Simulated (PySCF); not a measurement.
# B₂H₆O₂Si: NMR shifts at several levels of theory, part 2 of 2

PySCF 2.14.0. Atoms count from 0. The steps go on from the part before.

## Step 9: Nuclear shieldings: wB97X-D/pcSseg-2

Job settings and geometry (Å):

```
{"job": {"kind": "nmr", "xc": "wB97X-D", "basis": "pcSseg-2", "pop": false}, "charge": 0, "multiplicity": 1}
B      2.416348     1.100884     0.570371
O      1.399995     0.495918    -0.045323
B      0.394740    -0.140895    -0.683346
O     -0.897551     0.081846    -0.350540
Si    -1.719806     1.049753     0.743565
H      2.913652     0.578107     1.544178
H      2.808857     2.162899     0.139328
H      0.660848    -0.921161    -1.564161
H     -0.810581     1.511790     1.833448
H     -2.825613     0.235603     1.315748
H     -2.273375     2.225848     0.015955
```

With the program's defaults for keys left out, this is: GIAO wB97X-D/pcSseg-2 NMR shielding, non-relativistic, gas phase.

The program printed:

```text
coarse grid: 9688 points
cycle   1  E = -493.2767283824  dE =  4.227e-01  |g| = 9.247e-01  |ddm| = 2.232e+00
cycle   2  E = -493.2241395193  dE =  5.259e-02  |g| = 1.113e+00  |ddm| = 8.569e-01
cycle   3  E = -493.4287483585  dE = -2.046e-01  |g| = 4.679e-02  |ddm| = 4.803e-01
cycle   4  E = -493.4294052972  dE = -6.569e-04  |g| = 2.027e-02  |ddm| = 6.579e-02
cycle   5  E = -493.4294785807  dE = -7.328e-05  |g| = 7.477e-03  |ddm| = 1.736e-02
cycle   6  E = -493.4294878722  dE = -9.291e-06  |g| = 2.558e-03  |ddm| = 5.097e-03
final grid: 88992 points
cycle   7  E = -493.4301311936  dE = -1.356e-04  |g| = 5.070e-03  |ddm| = 7.014e-02
cycle   8  E = -493.4301314930  dE = -2.994e-07  |g| = 4.932e-03  |ddm| = 6.716e-03
cycle   9  E = -493.4301352448  dE = -3.752e-06  |g| = 8.009e-04  |ddm| = 1.948e-03
cycle  10  E = -493.4301353635  dE = -1.188e-07  |g| = 2.455e-04  |ddm| = 7.304e-04
cycle  11  E = -493.4301353742  dE = -1.067e-08  |g| = 9.383e-05  |ddm| = 1.982e-04
cycle  12  E = -493.4301353765  dE = -2.330e-09  |g| = 2.782e-05  |ddm| = 7.712e-05
cycle  13  E = -493.4301353770  dE = -4.827e-10  |g| = 5.563e-06  |ddm| = 5.044e-05
converged SCF energy = -493.4301353770

GIAO shielding tensors (ppm)
atom      isotropic    diamagn.    paramagn.     s11        s22        s33       span
  0 B       57.139     194.665    -137.526      7.545     58.351    105.522     97.977
  1 O       57.410     409.208    -351.798    -48.001     37.684    182.546    230.547
  2 B       79.506     194.453    -114.947     63.102     80.033     95.383     32.281
  3 O      224.103     395.493    -171.390    136.423    214.374    321.510    185.087
  4 Si     385.116     877.246    -492.130    342.350    361.645    451.352    109.002
  5 H       26.040      29.606      -3.566     25.375     25.948     26.797      1.423
  6 H       26.050      28.643      -2.592     25.362     25.932     26.857      1.495
  7 H       26.837      28.446      -1.609     23.921     26.370     30.221      6.299
  8 H       26.264      29.955      -3.690     23.074     25.691     30.029      6.955
  9 H       26.481      28.608      -2.127     23.661     24.806     30.976      7.314
 10 H       26.469      28.425      -1.956     23.663     24.682     31.063      7.400
```

It took 29 s on 1 thread of Arm Neoverse V2, shared host; peak memory 1.2 GiB.

Key values: δ B0 42.8, B2 20.5, O1 269.4, O3 102.7, H5 5.31, H8 4.95 ppm (means over like atoms).

## Step 10: Nuclear shieldings: LC-wPBE/pcSseg-2

Settings changed since step 9:

```diff
@@ -1,2 +1,2 @@
-{"job": {"kind": "nmr", "xc": "wB97X-D", "basis": "pcSseg-2", "pop": false}, "charge": 0, "multiplicity": 1}
+{"job": {"kind": "nmr", "xc": "LC-wPBE", "basis": "pcSseg-2", "pop": false}, "charge": 0, "multiplicity": 1}
 B      2.416348     1.100884     0.570371
```

With the program's defaults for keys left out, this is: GIAO LC-wPBE/pcSseg-2 NMR shielding, non-relativistic, gas phase.

The program printed:

```text
coarse grid: 9688 points
cycle   1  E = -493.1234556643  dE =  4.461e-01  |g| = 9.033e-01  |ddm| = 2.236e+00
cycle   2  E = -493.1177388914  dE =  5.717e-03  |g| = 9.904e-01  |ddm| = 7.838e-01
cycle   3  E = -493.2727699554  dE = -1.550e-01  |g| = 5.101e-02  |ddm| = 4.064e-01
cycle   4  E = -493.2736945158  dE = -9.246e-04  |g| = 2.056e-02  |ddm| = 8.047e-02
cycle   5  E = -493.2737738863  dE = -7.937e-05  |g| = 7.994e-03  |ddm| = 1.777e-02
cycle   6  E = -493.2737850685  dE = -1.118e-05  |g| = 2.679e-03  |ddm| = 5.902e-03
cycle   7  E = -493.2737887045  dE = -3.636e-06  |g| = 4.999e-04  |ddm| = 2.927e-03
final grid: 88992 points
cycle   8  E = -493.2748849505  dE = -1.077e-04  |g| = 4.754e-03  |ddm| = 5.733e-02
cycle   9  E = -493.2748863695  dE = -1.419e-06  |g| = 2.535e-03  |ddm| = 3.396e-03
cycle  10  E = -493.2748869309  dE = -5.614e-07  |g| = 6.777e-04  |ddm| = 1.569e-03
cycle  11  E = -493.2748870181  dE = -8.725e-08  |g| = 2.434e-04  |ddm| = 4.270e-04
cycle  12  E = -493.2748870282  dE = -1.008e-08  |g| = 3.284e-05  |ddm| = 2.272e-04
cycle  13  E = -493.2748870373  dE = -9.132e-09  |g| = 2.543e-05  |ddm| = 5.259e-05
cycle  14  E = -493.2748870375  dE = -1.517e-10  |g| = 3.980e-06  |ddm| = 2.624e-05
converged SCF energy = -493.2748870375

GIAO shielding tensors (ppm)
atom      isotropic    diamagn.    paramagn.     s11        s22        s33       span
  0 B       52.529     193.520    -140.991     -3.210     53.014    107.782    110.993
  1 O       59.706     407.611    -347.906    -44.624     38.881    184.859    229.483
  2 B       77.022     193.608    -116.586     58.578     75.948     96.540     37.963
  3 O      229.970     395.493    -165.523    141.375    219.463    329.071    187.695
  4 Si     385.512     876.891    -491.380    342.475    360.064    453.996    111.520
  5 H       25.907      29.558      -3.651     25.306     25.818     26.596      1.290
  6 H       25.917      28.729      -2.811     25.294     25.800     26.657      1.364
  7 H       26.723      28.629      -1.906     23.843     26.256     30.070      6.228
  8 H       26.305      29.727      -3.422     23.110     25.735     30.069      6.960
  9 H       26.482      28.554      -2.072     23.673     24.786     30.989      7.316
 10 H       26.481      28.372      -1.891     23.699     24.675     31.070      7.371
```

It took 38 s on 1 thread of Arm Neoverse V2, shared host; peak memory 1.1 GiB.

This run: δ B0 46.4, B2 21.9, O1 272.9, O3 102.7, H5 5.40, H8 4.89 ppm (means over like atoms).

## Step 11: Shielding tensors: PBE0/STO-3G

Settings changed since step 10:

```diff
@@ -1,2 +1,2 @@
-{"job": {"kind": "nmr", "xc": "LC-wPBE", "basis": "pcSseg-2", "pop": false}, "charge": 0, "multiplicity": 1}
+{"job": {"kind": "nmr", "xc": "PBE0", "basis": "STO-3G", "pop": true}, "charge": 0, "multiplicity": 1}
 B      2.416348     1.100884     0.570371
```

With the program's defaults for keys left out, this is: GIAO PBE0/STO-3G NMR shielding, non-relativistic, gas phase.

The program printed:

```text
coarse grid: 9688 points
cycle   1  E = -486.8840527860  dE =  3.345e-01  |g| = 6.781e-01  |ddm| = 3.893e+00
cycle   2  E = -486.7231509437  dE =  1.609e-01  |g| = 1.077e+00  |ddm| = 2.053e+00
cycle   3  E = -487.0409465527  dE = -3.178e-01  |g| = 5.603e-02  |ddm| = 1.206e+00
cycle   4  E = -487.0417918449  dE = -8.453e-04  |g| = 3.219e-02  |ddm| = 1.217e-01
cycle   5  E = -487.0420573604  dE = -2.655e-04  |g| = 1.310e-02  |ddm| = 5.023e-02
cycle   6  E = -487.0421066935  dE = -4.933e-05  |g| = 6.441e-04  |ddm| = 1.526e-02
cycle   7  E = -487.0421068281  dE = -1.346e-07  |g| = 2.301e-04  |ddm| = 1.262e-03
final grid: 88992 points
cycle   8  E = -487.0083499500  dE = -2.227e-06  |g| = 7.896e-03  |ddm| = 1.877e-02
cycle   9  E = -487.0083403996  dE =  9.550e-06  |g| = 9.826e-03  |ddm| = 2.039e-02
cycle  10  E = -487.0083685611  dE = -2.816e-05  |g| = 4.278e-04  |ddm| = 1.134e-02
cycle  11  E = -487.0083686109  dE = -4.985e-08  |g| = 1.922e-04  |ddm| = 7.295e-04
cycle  12  E = -487.0083686211  dE = -1.018e-08  |g| = 1.859e-05  |ddm| = 2.262e-04
cycle  13  E = -487.0083686212  dE = -1.087e-10  |g| = 4.727e-06  |ddm| = 3.115e-05
converged SCF energy = -487.0083686212

GIAO shielding tensors (ppm)
atom      isotropic    diamagn.    paramagn.     s11        s22        s33       span
  0 B       89.418     199.938    -110.520     55.341     78.387    134.525     79.184
  1 O      186.366     386.762    -200.396    -23.218    228.088    354.227    377.444
  2 B      111.927     203.651     -91.724     88.777    122.398    124.606     35.828
  3 O      351.416     380.312     -28.896    149.443    363.614    541.190    391.747
  4 Si     561.751     867.579    -305.828    518.978    527.247    639.028    120.051
  5 H       27.751      31.477      -3.726     27.354     27.580     28.317      0.964
  6 H       27.765      30.754      -2.988     27.402     27.561     28.333      0.930
  7 H       28.395      31.578      -3.183     26.041     27.493     31.653      5.611
  8 H       30.090      32.096      -2.006     26.122     28.812     35.336      9.214
  9 H       29.714      30.378      -0.664     25.860     27.384     35.899     10.039
 10 H       29.806      30.215      -0.409     26.039     27.391     35.988      9.949
```

It took 2 s on 1 thread of Arm Neoverse V2, shared host; peak memory 0.5 GiB.

In short: δ B0 39.3, B2 16.8, O1 155.3, O3 -9.7, H5 4.85, H7 4.21 ppm (means over like atoms).

## Step 12: Shielding tensors: PBE0/6-31G

Settings changed since step 11:

```diff
@@ -1,2 +1,2 @@
-{"job": {"kind": "nmr", "xc": "PBE0", "basis": "STO-3G", "pop": true}, "charge": 0, "multiplicity": 1}
+{"job": {"kind": "nmr", "xc": "PBE0", "basis": "6-31G", "pop": true}, "charge": 0, "multiplicity": 1}
 B      2.416348     1.100884     0.570371
```

Method: GIAO PBE0/6-31G NMR shielding, non-relativistic, gas phase.

The program printed:

```text
coarse grid: 9688 points
cycle   1  E = -492.8166048527  dE =  4.781e-01  |g| = 8.088e-01  |ddm| = 2.949e+00
cycle   2  E = -492.5899047821  dE =  2.267e-01  |g| = 1.346e+00  |ddm| = 1.611e+00
cycle   3  E = -492.9434508764  dE = -3.535e-01  |g| = 5.319e-02  |ddm| = 1.095e+00
cycle   4  E = -492.9440786086  dE = -6.277e-04  |g| = 3.521e-02  |ddm| = 1.013e-01
cycle   5  E = -492.9443305571  dE = -2.519e-04  |g| = 1.342e-02  |ddm| = 3.486e-02
cycle   6  E = -492.9443682383  dE = -3.768e-05  |g| = 9.958e-04  |ddm| = 1.079e-02
cycle   7  E = -492.9443685132  dE = -2.749e-07  |g| = 2.489e-04  |ddm| = 1.474e-03
final grid: 88992 points
cycle   8  E = -492.9002193033  dE = -4.813e-06  |g| = 6.018e-03  |ddm| = 1.188e-02
cycle   9  E = -492.9002114652  dE =  7.838e-06  |g| = 9.036e-03  |ddm| = 9.605e-03
cycle  10  E = -492.9002267819  dE = -1.532e-05  |g| = 4.956e-04  |ddm| = 6.081e-03
cycle  11  E = -492.9002268647  dE = -8.285e-08  |g| = 4.081e-05  |ddm| = 6.986e-04
cycle  12  E = -492.9002268649  dE = -1.436e-10  |g| = 3.492e-05  |ddm| = 7.264e-05
cycle  13  E = -492.9002268651  dE = -2.451e-10  |g| = 6.183e-06  |ddm| = 2.789e-05
converged SCF energy = -492.9002268651

GIAO shielding tensors (ppm)
atom      isotropic    diamagn.    paramagn.     s11        s22        s33       span
  0 B       74.240     194.526    -120.286     24.184     79.513    119.024     94.840
  1 O       65.837     402.081    -336.244    -38.360     49.664    186.208    224.569
  2 B       96.745     196.085     -99.340     79.102    100.981    110.151     31.049
  3 O      248.042     400.642    -152.600    142.506    234.550    367.070    224.564
  4 Si     454.416     879.439    -425.023    409.200    427.427    526.621    117.421
  5 H       26.254      29.590      -3.336     25.619     26.293     26.849      1.229
  6 H       26.249      29.085      -2.836     25.642     26.241     26.863      1.221
  7 H       27.139      29.205      -2.066     24.324     26.150     30.943      6.619
  8 H       27.306      29.322      -2.016     23.109     26.882     31.927      8.818
  9 H       27.345      28.670      -1.326     23.432     25.764     32.838      9.406
 10 H       27.356      28.546      -1.190     23.433     25.710     32.925      9.491
```

It took 3.5 s on 1 thread of Arm Neoverse V2, shared host; peak memory 0.5 GiB.

This run: δ B0 38.9, B2 16.4, O1 252.7, O3 70.4, H5 6.36, H7 5.47 ppm (means over like atoms).

## Step 13: Side by side: NMR shifts

Shifts (ppm) of some atoms, chosen among heavy atoms and hydrogens apart, means over like atoms, with basis size and wall time:

```csv
run,H5,H8,B0,B2,O1,O3,Si4,functions,time
PBE0/pcSseg-2,5.43,5.01,44.3,20.7,285.6,108.8,-43.8,271,22 s
mPW1PW91/pcSseg-2,5.39,4.98,44.0,20.7,282.1,107.7,-44.1,271,23 s
WP04/pcSseg-2,4.72,4.29,41.7,20.3,245.6,96.3,-51.0,271,22 s
B97-2/pcSseg-2,5.31,4.91,41.9,19.8,271.5,103.5,-45.3,271,23 s
BHandHLYP/pcSseg-2,5.18,4.75,44.5,22.0,261.7,100.3,-48.6,271,21 s
CAM-B3LYP/pcSseg-2,5.38,4.94,45.8,21.5,285.2,110.4,-47.9,271,31 s
wB97X-D/pcSseg-2,5.31,4.95,42.8,20.5,269.4,102.7,-44.4,271,29 s
LC-wPBE/pcSseg-2,5.40,4.89,46.4,21.9,272.9,102.7,-38.8,271,38 s
PBE0/STO-3G,4.85,2.73,39.3,16.8,155.3,-9.7,-44.2,35,2 s
PBE0/6-31G,6.36,5.28,38.9,16.4,252.7,70.4,-9.7,61,3.5 s
```

## Step 14: Summary of results

The summary covers parts 1 to 2.

| quantity | value |
| --- | --- |
| point group | C1 |
| rotational constants (main isotopes) | 8.70, 2.19, 1.82 GHz |
| ¹H shifts against TMS (PBE0/pcSseg-2, means over atoms taken as alike) | 5.43, 5.01, 4.61 ppm |
| ¹¹B shifts against BF3·OEt2 (PBE0/pcSseg-2) | 44.3, 20.7 ppm |
| ¹⁷O shifts against H2O (PBE0/pcSseg-2) | 285.6, 108.8 ppm |
| ²⁹Si shifts against TMS (PBE0/pcSseg-2) | -43.8 ppm |
| range of the shift of O1 | 155.3 to 285.6 ppm |
| property runs in this session | 10, of which 0 failed and 1 gave unsound results |

Single values in the summary come from the first run of each kind that ended normally (PBE0/pcSseg-2), which need not be the best level. Over 8 steps the energy fell by 0.246 eV; of the close pairs, B2–O3 changed most, 1.294 to 1.353 Å. No frequency check was run at this level, so the end point may be a saddle. At PBE0/pcSseg-2: The largest span, 237 ppm, is at O1, where the paramagnetic term is -368 ppm. Across the 10 runs the shift of O1 moves most, between 155.3 (PBE0/STO-3G) and 285.6 ppm (PBE0/pcSseg-2). A minimal basis is unusable for shieldings, so that end is no result.
